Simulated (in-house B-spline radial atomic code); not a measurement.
# Rg³⁵⁺: ionisation energy by several methods

Wanted: one ionisation energy, Rg³⁵⁺ to configuration [Xe] 4f14 5d7, up the ladder of functionals.

Method: scalar-relativistic (X2C), several functionals, spin-polarised; spherical all-electron atom at the radial basis limit. Code: in-house B-spline radial atomic code version 1.

### 1 What is computed

```
element       : roentgenium (Z = 111)
charge        : +35
electrons     : 76
configuration : [Xe] 4f14 5d8
nucleus       : Fermi, rms radius 6.052 fm
```

Outer shells as boxes (Hund's rule):

[Xe] 4f14 5d8
```
[Xe] core
4f [↑↓][↑↓][↑↓][↑↓][↑↓][↑↓][↑↓]
5d [↑↓][↑↓][↑↓][↑ ][↑ ]
```

Where spins are not typed, each open shell is filled with up spins first.

The configuration is taken from the isoelectronic series, and need not be the lowest at this charge.

### 2 PW91, a GGA

Input settings:

```ini
Z = 111
electrons = 76.0
configuration = [Xe] 4f14 5d8
hamiltonian = x2c
method = pw91,pw91
spin_polarised = True
nucleus = fermi
rms_radius = 6.0522139476378785
mass_number = 282
atomic_mass = 282.169343
speed_of_light = 137.035999084
```

Results of the run (chosen fields of its result record, rounded):

```text
status: converged
scf [iteration, energy, orbital gradient]:
  - [1, -45128.4175498, 8.14]
  - [2, -45305.6867086, 3.18]
  - [3, -45339.2751635, 0.942]
  - [4, -45342.3868938, 0.27]
  - [5, -45342.6161223, 0.113]
  - [6, -45342.6711796, 0.00527]
  - [7, -45342.6712179, 4.88e-05]
  - [8, -45342.6712179, 1.76e-06]
  - [9, -45342.6712179, 1.42e-07]
energy [hartree]: {"total": -45342.6712179, "kinetic": 64309.5636698, "nuclear": -122080.946252, "coulomb": 13090.9199168, "xc": -662.208552389}
orbitals [hartree, bohr; first row names the columns]:
  - ["name", "occ", "eps", "<r>", "<r^2>", "<1/r>", "r_max"]
  - ["1s up", 1.0, -6887.5397, 0.0089289, 0.00012135, 227.56, 0.0042473]
  - ["1s down", 1.0, -6887.5394, 0.0089289, 0.00012135, 227.56, 0.0042473]
  - ["2s up", 1.0, -1426.5777, 0.04064, 0.0020383, 56.853, 0.034639]
  - ["2s down", 1.0, -1426.545, 0.04064, 0.0020383, 56.854, 0.034638]
  - ["2p up", 3.0, -1106.8903, 0.04082, 0.0020722, 32.452, 0.030983]
  - ["2p down", 3.0, -1106.8599, 0.04082, 0.0020721, 32.453, 0.030983]
  - ["3s up", 1.0, -410.76746, 0.10835, 0.013626, 19.048, 0.10112]
  - ["3s down", 1.0, -410.75162, 0.10834, 0.013625, 19.047, 0.10112]
  - ["3p up", 3.0, -325.05948, 0.11668, 0.015947, 12.739, 0.1081]
  - ["3p down", 3.0, -325.04325, 0.11668, 0.015946, 12.739, 0.1081]
  - ["3d up", 5.0, -265.0377, 0.10919, 0.013928, 10.969, 0.090218]
  - ["3d down", 5.0, -265.01162, 0.10919, 0.013928, 10.969, 0.090225]
  - ["4s up", 1.0, -144.2786, 0.23187, 0.060939, 7.8794, 0.2239]
  - ["4s down", 1.0, -144.24798, 0.23188, 0.060943, 7.8782, 0.22392]
  - ["4p up", 3.0, -116.15321, 0.25688, 0.07513, 5.7636, 0.24726]
  - ["4p down", 3.0, -116.12622, 0.25687, 0.075117, 5.7633, 0.24728]
  - ["4d up", 5.0, -93.563516, 0.26681, 0.081822, 5.0069, 0.25155]
  - ["4d down", 5.0, -93.531671, 0.26677, 0.081786, 5.0072, 0.25158]
  - ["5s up", 1.0, -63.834361, 0.44624, 0.22249, 3.6816, 0.44034]
  - ["5s down", 1.0, -63.723452, 0.44588, 0.22217, 3.6877, 0.43998]
  - ["5p up", 3.0, -53.726548, 0.49833, 0.27799, 2.8827, 0.49267]
  - ["5p down", 3.0, -53.596365, 0.49813, 0.27782, 2.8851, 0.49233]
  - ["4f up", 7.0, -73.789966, 0.25221, 0.07308, 4.6279, 0.21094]
  - ["4f down", 7.0, -73.7584, 0.25213, 0.073022, 4.6288, 0.21095]
  - ["5d up", 5.0, -44.828787, 0.54129, 0.32983, 2.517, 0.53296]
  - ["5d down", 3.0, -44.69502, 0.54136, 0.32999, 2.5173, 0.53272]
sum_r [bohr^k]: {"-1": 1197.767, "1": 18.76799, "2": 7.443542}
radius_at_0.001 [bohr]: 1.313
radius_enclosing [bohr]: {"0.5": 0.203, "0.9": 0.5288, "0.99": 0.7948}
slater [hartree]:
  F0(5p up,5p up): 1.7969
  F2(5p up,5p up): 0.95971
  F0(5p up,5p down): 1.7973
  F2(5p up,5p down): 0.95965
  F0(5p up,5d up): 1.7193
  F2(5p up,5d up): 0.90244
  G1(5p up,5d up): 1.1356
  G3(5p up,5d up): 0.72443
  F0(5p up,5d down): 1.7192
  F2(5p up,5d down): 0.90221
  F0(5p down,5p down): 1.7977
  F2(5p down,5p down): 0.95959
  F0(5p down,5d up): 1.7196
  F2(5p down,5d up): 0.90226
  F0(5p down,5d down): 1.7195
  F2(5p down,5d down): 0.90203
  G1(5p down,5d down): 1.1352
  G3(5p down,5d down): 0.72395
  F0(5d up,5d up): 1.6543
  F2(5d up,5d up): 0.8714
  F4(5d up,5d up): 0.60419
  F0(5d up,5d down): 1.6542
  F2(5d up,5d down): 0.87115
  F4(5d up,5d down): 0.60392
  F0(5d down,5d down): 1.6541
  F2(5d down,5d down): 0.87089
  F4(5d down,5d down): 0.60366
ionisation_energy [hartree]: 45.4458677
```

Wall time 0.2 s (1 thread, shared host).

The run also solves the next ion with the same method; the record keeps the difference, ionisation_energy. radius_at_0.001 is where the density falls to 0.001 electrons per bohr³.

Radial density 4πr²n(r) and radial functions P(r) = rR(r):

```
r (bohr)      4πr²n  5p down  5d down
 0.00106      115.8   0.0263   0.0001
 0.00157      148.4   0.0431   0.0004
 0.00233      179.3   0.0713   0.0010
 0.00346      199.1   0.1176   0.0026
 0.00513      197.1   0.1908   0.0069
 0.00761      171.9   0.2992   0.0181
  0.0113      147.2   0.4394   0.0458
  0.0167      164.9   0.5693   0.1094
  0.0248      220.5   0.5814   0.2421
  0.0368      222.7   0.3024   0.4653
  0.0546      180.4  -0.3089   0.7068
  0.0810      222.3  -0.7782   0.6762
   0.120      188.2  -0.2485   0.0160
   0.178      157.7   0.9309  -0.9005
   0.264      150.3   0.5701  -0.6365
   0.392      64.71  -1.3053   0.9898
   0.581      40.15  -1.5436   1.5937
   0.862      4.515  -0.4376   0.6364
    1.28    0.03364  -0.0261   0.0609
    1.89  6.576e-06  -0.0002   0.0009
```

Clear maxima of the radial density (full grid of the record): 0.0042, 0.030, 0.099, 0.22 bohr.

X-ray form factor of the spherical density:

```
sinθ/λ (1/Å)  f (electrons)
           0         76.000
         0.1         75.455
         0.2         73.864
         0.3         71.349
         0.4         68.096
         0.6         60.272
         0.8         52.117
           1         44.833
         1.4         34.140
         1.8         27.071
         2.5         18.772
           4         11.917
           6          7.282
```

### 3 RPBE, a GGA

Changes to the settings of step 2:

```diff
@@ -4,3 +4,3 @@
 hamiltonian = x2c
-method = pw91,pw91
+method = rpbe,pbe
 spin_polarised = True
```

Result record:

```text
status: converged
iterations: 9
energy [hartree]: {"total": -45342.0535815, "kinetic": 64317.0622635, "nuclear": -122088.101959, "coulomb": 13090.5901885, "xc": -661.604074408}
orbitals [hartree, bohr; first row names the columns]:
  - ["name", "occ", "eps", "<r>"]
  - ["1s up", 1.0, -6887.365, 0.008928]
  - ["1s down", 1.0, -6887.3648, 0.008928]
  - ["2s up", 1.0, -1426.5822, 0.040638]
  - ["2s down", 1.0, -1426.5493, 0.040637]
  - ["2p up", 3.0, -1106.7404, 0.040823]
  - ["2p down", 3.0, -1106.7099, 0.040823]
  - ["3s up", 1.0, -410.76788, 0.10834]
  - ["3s down", 1.0, -410.75255, 0.10834]
  - ["3p up", 3.0, -325.01501, 0.11669]
  - ["3p down", 3.0, -324.99921, 0.11669]
  - ["3d up", 5.0, -265.00332, 0.10919]
  - ["3d down", 5.0, -264.97701, 0.10919]
  - ["4s up", 1.0, -144.28021, 0.23186]
  - ["4s down", 1.0, -144.25025, 0.23187]
  - ["4p up", 3.0, -116.14135, 0.25687]
  - ["4p down", 3.0, -116.11575, 0.25686]
  - ["4d up", 5.0, -93.551007, 0.2668]
  - ["4d down", 5.0, -93.520402, 0.26676]
  - ["5s up", 1.0, -63.827357, 0.44635]
  - ["5s down", 1.0, -63.714694, 0.44595]
  - ["5p up", 3.0, -53.723645, 0.49836]
  - ["5p down", 3.0, -53.59027, 0.49813]
  - ["4f up", 7.0, -73.776763, 0.25222]
  - ["4f down", 7.0, -73.746036, 0.25214]
  - ["5d up", 5.0, -44.826036, 0.54119]
  - ["5d down", 3.0, -44.688508, 0.54126]
sum_r [bohr^k]: {"-1": 1197.877, "1": 18.76751, "2": 7.442431}
ionisation_energy [hartree]: 45.4379794
```

It took 0.22 s on 1 thread, shared host.

### 4 r2SCAN, a meta-GGA

Changes to the settings of step 3:

```diff
@@ -4,3 +4,3 @@
 hamiltonian = x2c
-method = rpbe,pbe
+method = r2scan
 spin_polarised = True
```

Result record:

```text
status: converged
iterations: 7
energy [hartree]: {"total": -45336.9195604, "kinetic": 64281.7252189, "nuclear": -122051.922354, "coulomb": 13089.7008872, "xc": -656.423311943}
orbitals [hartree, bohr; first row names the columns]:
  - ["name", "occ", "eps", "<r>"]
  - ["1s up", 1.0, -6892.6088, 0.0089307]
  - ["1s down", 1.0, -6892.6089, 0.0089307]
  - ["2s up", 1.0, -1429.1722, 0.040638]
  - ["2s down", 1.0, -1429.1234, 0.040637]
  - ["2p up", 3.0, -1108.7763, 0.040827]
  - ["2p down", 3.0, -1108.7318, 0.040826]
  - ["3s up", 1.0, -412.19823, 0.1083]
  - ["3s down", 1.0, -412.18651, 0.1083]
  - ["3p up", 3.0, -326.09704, 0.11665]
  - ["3p down", 3.0, -326.08369, 0.11665]
  - ["3d up", 5.0, -265.71976, 0.10922]
  - ["3d down", 5.0, -265.68705, 0.10923]
  - ["4s up", 1.0, -145.07112, 0.23185]
  - ["4s down", 1.0, -145.03396, 0.2319]
  - ["4p up", 3.0, -116.77182, 0.25662]
  - ["4p down", 3.0, -116.74724, 0.25665]
  - ["4d up", 5.0, -93.938862, 0.26666]
  - ["4d down", 5.0, -93.905955, 0.26665]
  - ["5s up", 1.0, -64.03601, 0.44746]
  - ["5s down", 1.0, -63.88975, 0.44689]
  - ["5p up", 3.0, -53.916711, 0.4988]
  - ["5p down", 3.0, -53.738543, 0.4985]
  - ["4f up", 7.0, -73.959218, 0.25229]
  - ["4f down", 7.0, -73.921581, 0.25222]
  - ["5d up", 5.0, -44.895517, 0.54107]
  - ["5d down", 3.0, -44.710957, 0.5411]
sum_r [bohr^k]: {"-1": 1197.398, "1": 18.76944, "2": 7.443647}
ionisation_energy [hartree]: 45.4505485
```

It took 0.3 s on 1 thread, shared host.

Meta-GGA runs start from a PBE run whose iterations are not counted.

### 5 BLYP, a GGA

Changes to the settings of step 4:

```diff
@@ -4,3 +4,3 @@
 hamiltonian = x2c
-method = r2scan
+method = b88,lyp
 spin_polarised = True
```

Result record:

```text
status: converged
iterations: 9
energy [hartree]: {"total": -45341.9103744, "kinetic": 64311.2522985, "nuclear": -122082.247686, "coulomb": 13090.5246615, "xc": -661.439648525}
orbitals [hartree, bohr; first row names the columns]:
  - ["name", "occ", "eps", "<r>"]
  - ["1s up", 1.0, -6887.5863, 0.0089287]
  - ["1s down", 1.0, -6887.586, 0.0089287]
  - ["2s up", 1.0, -1426.5815, 0.04064]
  - ["2s down", 1.0, -1426.5487, 0.040639]
  - ["2p up", 3.0, -1106.8775, 0.04082]
  - ["2p down", 3.0, -1106.847, 0.04082]
  - ["3s up", 1.0, -410.74679, 0.10834]
  - ["3s down", 1.0, -410.73114, 0.10834]
  - ["3p up", 3.0, -325.0356, 0.11668]
  - ["3p down", 3.0, -325.01955, 0.11668]
  - ["3d up", 5.0, -265.01592, 0.10919]
  - ["3d down", 5.0, -264.98986, 0.10919]
  - ["4s up", 1.0, -144.24977, 0.23187]
  - ["4s down", 1.0, -144.21878, 0.23188]
  - ["4p up", 3.0, -116.12411, 0.25689]
  - ["4p down", 3.0, -116.09687, 0.25688]
  - ["4d up", 5.0, -93.536716, 0.26682]
  - ["4d down", 5.0, -93.504595, 0.26678]
  - ["5s up", 1.0, -63.813126, 0.44623]
  - ["5s down", 1.0, -63.70094, 0.44585]
  - ["5p up", 3.0, -53.703334, 0.49838]
  - ["5p down", 3.0, -53.571007, 0.49815]
  - ["4f up", 7.0, -73.76376, 0.25222]
  - ["4f down", 7.0, -73.731945, 0.25214]
  - ["5d up", 5.0, -44.807782, 0.54146]
  - ["5d down", 3.0, -44.670761, 0.54146]
sum_r [bohr^k]: {"-1": 1197.787, "1": 18.76966, "2": 7.445661}
ionisation_energy [hartree]: 45.4215826
```

Wall time 0.22 s (1 thread, shared host).

### 6 Results

| method | rung | total energy (hartree) | ΔSCF (eV) | −ε highest (eV) |
| --- | --- | --- | --- | --- |
| PW91 | GGA | -45342.6712 | 1236.65 | 1216.21 (5d down) |
| RPBE | GGA | -45342.0536 | 1236.43 | 1216.04 (5d down) |
| BLYP | GGA | -45341.9104 | 1235.98 | 1215.55 (5d down) |
| r2SCAN | meta-GGA | -45336.9196 | 1236.77 | 1216.65 (5d down) |

**Reading.** For the ionisation energy the methods span 0.79 eV, from BLYP (1235.98 eV) to r2SCAN (1236.77 eV), which is 0.064 % of the mean. No tabulated value is at hand. Relativistic terms that a run leaves out are large in so heavy an atom.

Members of this set that are not shown: 1 did not converge; 2 used exact exchange with fractional occupations of an open shell, which is unsound here.

What each method cost (CPU seconds, one thread, shared host; runs marked * also made radial tables):

| method | CPU time |
| --- | --- |
| PW91* | 0.2 s |
| RPBE* | 0.22 s |
| BLYP | 0.22 s |
| r2SCAN* | 0.3 s |
